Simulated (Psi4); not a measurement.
**U-revPBE/def2-TZVPP (core potential) run of InHCl (SMILES [Cl][InH])**

What is the vertical doublet–quartet gap of InHCl at U-revPBE/def2-TZVPP (core potential)? 

The results are computed with Psi4 1.11.

1 further run of the same task is left out (set aside as unsound or not needed).

### Step 1. The molecule

The species is InHCl (3 atoms), meant as a doublet with charge 0. As SMILES, `[Cl][InH]`. The coordinates come from a PBE0-D4/def2-TZVP relaxation.

Bond lengths: Cl1–In2 2.365 Å, In2–H3 1.773 Å. Angles: Cl1–In2–H3 115.3°.

### Step 2. Energy and forces at U-revPBE/def2-TZVPP (core potential)

File calc.py:

```python
import psi4

psi4.set_memory(1600000000)
psi4.set_num_threads(1)
psi4.set_output_file('output.dat', False)

molecule = psi4.geometry("""
0 2
Cl    -3.11767016     0.74984333    -1.63914844
In     0.77384285     1.02498745     0.54065064
H      2.32322930    -1.89709606     1.07355341
units au
symmetry c1
no_reorient
no_com
""")

options = {'basis': 'def2-TZVPP', 'reference': 'uks', 'puream': True, 'e_convergence': 1e-09, 'd_convergence': 1e-08, 'scf_type': 'pk', 'dft_radial_points': 99, 'dft_spherical_points': 590, 'maxiter': 200}
psi4.set_options(options)

E, wfn = psi4.gradient('REVPBE', return_wfn=True)
print('gradient / Eh bohr^-1')
print(E.np.round(6))
print(f'energy = {wfn.energy():.10f} Eh')
for k, v in sorted(psi4.core.scalar_variables().items()):
    print(f'{k:45s} {v:18.10f}')
```

Started as:

```sh
python calc.py
```

output.dat:

```text
Psi4 1.11 release

gradient() will perform analytic gradient computation.

   => Loading Basis Set <=

    Name: DEF2-TZVPP
    Role: ORBITAL
    Keyword: BASIS

    !!!  WARNING: ECP capability is in beta. Please check occupations closely.  !!!

         ---------------------------------------------------------
                                   SCF
                              UKS Reference
                        1 Threads,   1525 MiB Core
         ---------------------------------------------------------

  ==> Geometry <==

    Molecular point group: c1
    Full point group: C1

    Geometry (in Bohr), charge = 0, multiplicity = 2:

       Center              X                  Y                   Z               Mass
    ------------   -----------------  -----------------  -----------------  -----------------
         CL          -3.117670160000     0.749843330000    -1.639148440000    34.968852682000
         IN           0.773842850000     1.024987450000     0.540650640000   114.903878776000
         H            2.323229300000    -1.897096060000     1.073553410000     1.007825032230

  Running in c1 symmetry.

  Rotational constants: A =      0.41546  B =      0.11108  C =      0.08765 [cm^-1]
  Rotational constants: A =  12455.05684  B =   3330.08883  C =   2627.56179 [MHz]
  Nuclear repulsion =   88.717601216330237

  Charge       = 0
  Multiplicity = 2
  Electrons    = 39
  Nalpha       = 20
  Nbeta        = 19

  ==> Algorithm <==

  SCF Algorithm Type is PK.
  DIIS enabled.
  MOM disabled.
  Fractional occupation disabled.
  Guess Type is SAD.
  Energy threshold   = 1.00e-09
  Density threshold  = 1.00e-08
  Integral threshold = 1.00e-12

  ==> Primary Basis <==

  Basis Set: DEF2-TZVPP
    Blend: DEF2-TZVPP
    Number of shells: 36
    Number of basis functions: 106
    Number of Cartesian functions: 122
    Spherical Harmonics?: true
    Max angular momentum: 3

  Core potential: DEF2-TZVPP
    Number of shells: 4
    Number of ECP primitives: 18
    Number of ECP core electrons: 28
    Max angular momentum: 3

  ==> DFT Potential <==

   => LibXC <=

    Version 7.1.2

   => Composite Functional: REVPBE <=

    revPBE GGA Exchange-Correlation Functional

    Deriv               =              1
    GGA                 =           TRUE
    Meta                =          FALSE

    Exchange Hybrid     =          FALSE
    MP2 Hybrid          =          FALSE

   => Exchange Functionals <=

    1.0000   XC_GGA_X_PBE_R

   => Correlation Functionals <=

    1.0000     XC_GGA_C_PBE

   => LibXC Density Thresholds  <==

    XC_GGA_C_PBE:  1.00E-12
    XC_GGA_X_PBE_R:  1.00E-15

   => Molecular Quadrature <=

    Radial Scheme          =       TREUTLER
    Pruning Scheme         =           NONE
    Nuclear Scheme         =       TREUTLER

    Blocking Scheme        =         OCTREE
    BS radius alpha        =              1
    Pruning alpha          =              1
    Radial Points          =             99
    Spherical Points       =            590
    Total Points           =         167965
    Total Blocks           =           1334
    Max Points             =            256
    Max Functions          =            105
    Weights Tolerance      =       1.00E-15

  ==> Integral Setup <==

  Using in-core PK algorithm.
   Calculation information:
      Number of atoms:                   3
      Number of AO shells:              36
      Number of primitives:             64
      Number of atomic orbitals:       122
      Number of basis functions:       106

      Integral cutoff                 1.00e-12
      Number of threads:                 1

  Performing in-core PK
  Using 32165912 doubles for integral storage.
  We computed 195151 shell quartets total.
  Whereas there are 222111 unique shell quartets.

  ==> DiskJK: Disk-Based J/K Matrices <==

    J tasked:                  Yes
    K tasked:                   No
    wK tasked:                  No
    Memory [MiB]:              963
    Schwarz Cutoff:          1E-12

  Cached 33.4% of DFT collocation blocks in 0.125 [GiB].

  Minimum eigenvalue in the overlap matrix is 2.8064810233E-03.
  Reciprocal condition number of the overlap matrix is 6.7641951639E-04.
    Using symmetric orthogonalization.

  ==> Pre-Iterations <==

  SCF Guess: Superposition of Atomic Densities via on-the-fly atomic UHF (no occupation information).

   -------------------------
    Irrep   Nso     Nmo
   -------------------------
     A        106     106
   -------------------------
    Total     106     106
   -------------------------

  ==> Iterations <==

                        Total Energy        Delta E     RMS |[F,P]|

   @UKS iter SAD:  -650.03895132965806   -6.50039e+02   0.00000e+00
   @UKS iter   1:  -650.74281413711424   -7.03863e-01   6.46576e-03 ADIIS/DIIS
   @UKS iter   2:  -650.65237454591920    9.04396e-02   8.51343e-03 ADIIS/DIIS
   @UKS iter   3:  -650.93317197243960   -2.80797e-01   6.18447e-04 ADIIS/DIIS
   @UKS iter   4:  -650.93468090818487   -1.50894e-03   2.82096e-04 ADIIS/DIIS
   @UKS iter   5:  -650.93511127972965   -4.30372e-04   8.56754e-05 DIIS
   @UKS iter   6:  -650.93515257973195   -4.13000e-05   2.67287e-05 DIIS
   @UKS iter   7:  -650.93515546288904   -2.88316e-06   1.21710e-05 DIIS
   @UKS iter   8:  -650.93515641919225   -9.56303e-07   4.72223e-06 DIIS
   @UKS iter   9:  -650.93515660889295   -1.89701e-07   1.09253e-06 DIIS
   @UKS iter  10:  -650.93515661653976   -7.64680e-09   2.54687e-07 DIIS
   @UKS iter  11:  -650.93515661701349   -4.73733e-10   9.51295e-08 DIIS
   @UKS iter  12:  -650.93515661707750   -6.40057e-11   3.09943e-08 DIIS
   @UKS iter  13:  -650.93515661708466   -7.16227e-12   8.54677e-09 DIIS
  Energy and wave function converged.

  ==> Post-Iterations <==

   Electrons on quadrature grid:
      Nalpha   =   19.9999999953 ; deviation = -4.656e-09
      Nbeta    =   18.9999999966 ; deviation = -3.362e-09
      Ntotal   =   38.9999999920 ; deviation = -8.018e-09

   @Spin Contamination Metric:   4.002377342E-03
   @S^2 Expected:                7.500000000E-01
   @S^2 Observed:                7.540023773E-01
   @S   Expected:                5.000000000E-01
   @S   Observed:                5.000000000E-01

    Orbital Energies [Eh]
    ---------------------

    Alpha Occupied:

       1A   -100.644414     2A     -9.145823     3A     -6.960226
       4A     -6.955485     5A     -6.954950     6A     -4.500534
       7A     -2.945985     8A     -2.939339     9A     -2.936467
      10A     -0.735574    11A     -0.709379    12A     -0.707122
      13A     -0.704926    14A     -0.702442    15A     -0.678671
      16A     -0.387315    17A     -0.299588    18A     -0.269524
      19A     -0.266787    20A     -0.193623

    Alpha Virtual:

      21A     -0.098676    22A     -0.033574    23A      0.017383
      24A      0.046089    25A      0.054148    26A      0.072181
      27A      0.102383    28A      0.121404    29A      0.136728
      30A      0.155320    31A      0.179244    32A      0.225328
      33A      0.303304    34A      0.326243    35A      0.348049
      36A      0.363185    37A      0.388604    38A      0.405328
      39A      0.419614    40A      0.431738    41A      0.452061
      42A      0.465050    43A      0.471630    44A      0.553107
      45A      0.593431    46A      0.617763    47A      0.657797
      48A      0.744098    49A      0.767570    50A      0.823176
      51A      0.834354    52A      0.847714    53A      0.888111
      54A      0.894433    55A      0.906350    56A      0.907727
      57A      0.983507    58A      0.989731    59A      1.162619
      60A      1.395780    61A      1.679122    62A      1.685099
      63A      1.778064    64A      1.779194    65A      1.790323
      66A      1.980809    67A      1.984816    68A      2.018231
      69A      2.019258    70A      2.055866    71A      2.068307
      72A      2.073291    73A      2.082388    74A      2.093561
      75A      2.161168    76A      2.162941    77A      2.181246
      78A      2.184372    79A      2.216323    80A      2.271830
      81A      2.337772    82A      2.385063    83A      2.529646
      84A      2.982013    85A      3.135533    86A      3.153069
      87A      3.268911    88A      3.328059    89A      3.608023
      90A      3.699918    91A      3.730899    92A      4.334575
      93A      7.913860    94A      7.917318    95A      7.987837
      96A      7.992769    97A      8.047206    98A     10.554362
      99A     10.562514   100A     10.709565   101A     24.724032
     102A     37.606209   103A     38.661858   104A     38.829242
     105A     39.019910   106A    125.016382

    Beta Occupied:

       1A   -100.643632     2A     -9.145157     3A     -6.958506
       4A     -6.955057     5A     -6.954118     6A     -4.499537
       7A     -2.944769     8A     -2.937819     9A     -2.935780
      10A     -0.732209    11A     -0.705053    12A     -0.703615
      13A     -0.702063    14A     -0.698307    15A     -0.674684
      16A     -0.372536    17A     -0.283942    18A     -0.267916
      19A     -0.262481

    Beta Virtual:

      20A     -0.153017    21A     -0.084832    22A     -0.023231
      23A      0.035736    24A      0.062520    25A      0.064016
      26A      0.084912    27A      0.109970    28A      0.137041
      29A      0.155503    30A      0.164279    31A      0.188072
      32A      0.238890    33A      0.317220    34A      0.332691
      35A      0.351106    36A      0.371669    37A      0.392704
      38A      0.413041    39A      0.427894    40A      0.443827
      41A      0.456961    42A      0.480319    43A      0.484061
      44A      0.576410    45A      0.601596    46A      0.643288
      47A      0.680429    48A      0.764741    49A      0.781818
      50A      0.834464    51A      0.862689    52A      0.875581
      53A      0.911577    54A      0.916937    55A      0.919668
      56A      0.920433    57A      1.002790    58A      1.015359
      59A      1.169177    60A      1.420005    61A      1.681083
      62A      1.687184    63A      1.782229    64A      1.785394
      65A      1.796375    66A      1.986136    67A      1.989495
      68A      2.020688    69A      2.021630    70A      2.064300
      71A      2.072638    72A      2.080075    73A      2.091365
      74A      2.102292    75A      2.168693    76A      2.171672
      77A      2.182497    78A      2.188576    79A      2.224668
      80A      2.278494    81A      2.351803    82A      2.402163
      83A      2.557092    84A      2.995660    85A      3.180083
      86A      3.196543    87A      3.307520    88A      3.365673
      89A      3.647567    90A      3.753247    91A      3.783596
      92A      4.380393    93A      7.914510    94A      7.917950
      95A      7.989129    96A      7.994693    97A      8.049135
      98A     10.555042    99A     10.564463   100A     10.712481
     101A     24.725340   102A     37.607722   103A     38.664170
     104A     38.832090   105A     39.020321   106A    125.017114

    Final Occupation by Irrep:
              A
    DOCC [    19 ]
    SOCC [     1 ]
    NA   [    20 ]
    NB   [    19 ]

  @UKS Final Energy:  -650.93515661708466

   => Energetics <=

    Nuclear Repulsion Energy =             88.7176012163302374
    One-Electron Energy =               -1148.2543622928114928
    Two-Electron Energy =                 453.9044987130196205
    DFT Exchange-Correlation Energy =     -45.3028942536230161
    Empirical Dispersion Energy =           0.0000000000000000
    VV10 Nonlocal Energy =                  0.0000000000000000
    Total Energy =                       -650.9351566170846581

  UHF NO Occupations:
  HONO-2 :   18  A 1.9998519
  HONO-1 :   19  A 1.9984366
  HONO-0 :   20  A 1.0000000
  LUNO+0 :   21  A 0.0015634
  LUNO+1 :   22  A 0.0001481
  LUNO+2 :   23  A 0.0001271
  LUNO+3 :   24  A 0.0000836

Computation Completed

Properties will be evaluated at   0.000000,   0.000000,   0.000000 [a0]

Properties computed using the SCF density matrix

 Multipole Moments:

 ------------------------------------------------------------------------------------
     Multipole            Electronic (a.u.)      Nuclear  (a.u.)        Total (a.u.)
 ------------------------------------------------------------------------------------

 L = 1.  Multiply by 2.5417464519 to convert [e a0] to [Debye]
 Dipole X            :         35.2991862          -34.4264636            0.8727227
 Dipole Y            :        -32.1815620           32.3749770            0.1934150
 Dipole Z            :         15.9417082          -15.4383066            0.5034016
 Magnitude           :                                                    1.0258983

 ------------------------------------------------------------------------------------

	total time  =         13 seconds =       0.22 minutes

         ------------------------------------------------------------
                                   SCF GRAD
         ------------------------------------------------------------

  ==> Geometry <==

    Molecular point group: c1
    Full point group: C1

    Geometry (in Bohr), charge = 0, multiplicity = 2:

       Center              X                  Y                   Z               Mass
    ------------   -----------------  -----------------  -----------------  -----------------
         CL          -3.117670160000     0.749843330000    -1.639148440000    34.968852682000
         IN           0.773842850000     1.024987450000     0.540650640000   114.903878776000
         H            2.323229300000    -1.897096060000     1.073553410000     1.007825032230

  Nuclear repulsion =   88.717601216330237

  ==> Basis Set <==

  Basis Set: DEF2-TZVPP
    Blend: DEF2-TZVPP
    Number of shells: 36
    Number of basis functions: 106
    Number of Cartesian functions: 122
    Spherical Harmonics?: true
    Max angular momentum: 3

  Core potential: DEF2-TZVPP
    Number of shells: 4
    Number of ECP primitives: 18
    Number of ECP core electrons: 28
    Max angular momentum: 3

  ==> DirectJKGrad: Integral-Direct SCF Gradients <==

    Gradient:                    1
    J tasked:                  Yes
    K tasked:                   No
    wK tasked:                  No
    Integrals threads:           1
    Schwarz Cutoff:          1E-12

  ==> DFT Potential <==

   => LibXC <=

    Version 7.1.2

   => Composite Functional: REVPBE <=

    revPBE GGA Exchange-Correlation Functional

    Deriv               =              1
    GGA                 =           TRUE
    Meta                =          FALSE

    Exchange Hybrid     =          FALSE
    MP2 Hybrid          =          FALSE

   => Exchange Functionals <=

    1.0000   XC_GGA_X_PBE_R

   => Correlation Functionals <=

    1.0000     XC_GGA_C_PBE

   => LibXC Density Thresholds  <==

    XC_GGA_C_PBE:  1.00E-12
    XC_GGA_X_PBE_R:  1.00E-15

   => Molecular Quadrature <=

    Radial Scheme          =       TREUTLER
    Pruning Scheme         =           NONE
    Nuclear Scheme         =       TREUTLER

    Blocking Scheme        =         OCTREE
    BS radius alpha        =              1
    Pruning alpha          =              1
    Radial Points          =             99
    Spherical Points       =            590
    Total Points           =         167965
    Total Blocks           =           1334
    Max Points             =            256
    Max Functions          =            105
    Weights Tolerance      =       1.00E-15

  -Total Gradient:
     Atom            X                  Y                   Z
    ------   -----------------  -----------------  -----------------
       1        0.007321605785     0.000386192043     0.004086609800
       2       -0.004966609127    -0.004511215638    -0.003241660471
       3       -0.002355713543     0.004122846385    -0.000845585860

	total time  =          9 seconds =       0.15 minutes
```

The script printed:

```text
gradient / Eh bohr^-1
[[ 0.007322  0.000386  0.004087]
 [-0.004967 -0.004511 -0.003242]
 [-0.002356  0.004123 -0.000846]]
energy = -650.9351566171 Eh
CURRENT ENERGY                                   -650.9351566171
CURRENT REFERENCE ENERGY                         -650.9351566171
DD SOLVATION ENERGY                                 0.0000000000
DFT FUNCTIONAL TOTAL ENERGY                      -650.9351566171
DFT TOTAL ENERGY                                 -650.9351566171
DFT VV10 ENERGY                                     0.0000000000
DFT XC ENERGY                                     -45.3028942536
GRID ELECTRONS ALPHA                               19.9999999953
GRID ELECTRONS BETA                                18.9999999966
GRID ELECTRONS TOTAL                               38.9999999920
NUCLEAR REPULSION ENERGY                           88.7176012163
ONE-ELECTRON ENERGY                             -1148.2543622928
PCM POLARIZATION ENERGY                             0.0000000000
PE ENERGY                                           0.0000000000
SCF ITERATION ENERGY                             -650.9351566171
SCF ITERATIONS                                     13.0000000000
SCF TOTAL ENERGY                                 -650.9351566171
TWO-ELECTRON ENERGY                               453.9044987130
XC GRID RADIAL POINTS                              99.0000000000
XC GRID SPHERICAL POINTS                          590.0000000000
XC GRID TOTAL POINTS                           167965.0000000000
```

Wall time 23 s (1 thread of Intel Xeon Platinum 8488C (Sapphire Rapids), shared host); peak memory 0.6 GiB.

(Continued in part 2 of 2.)
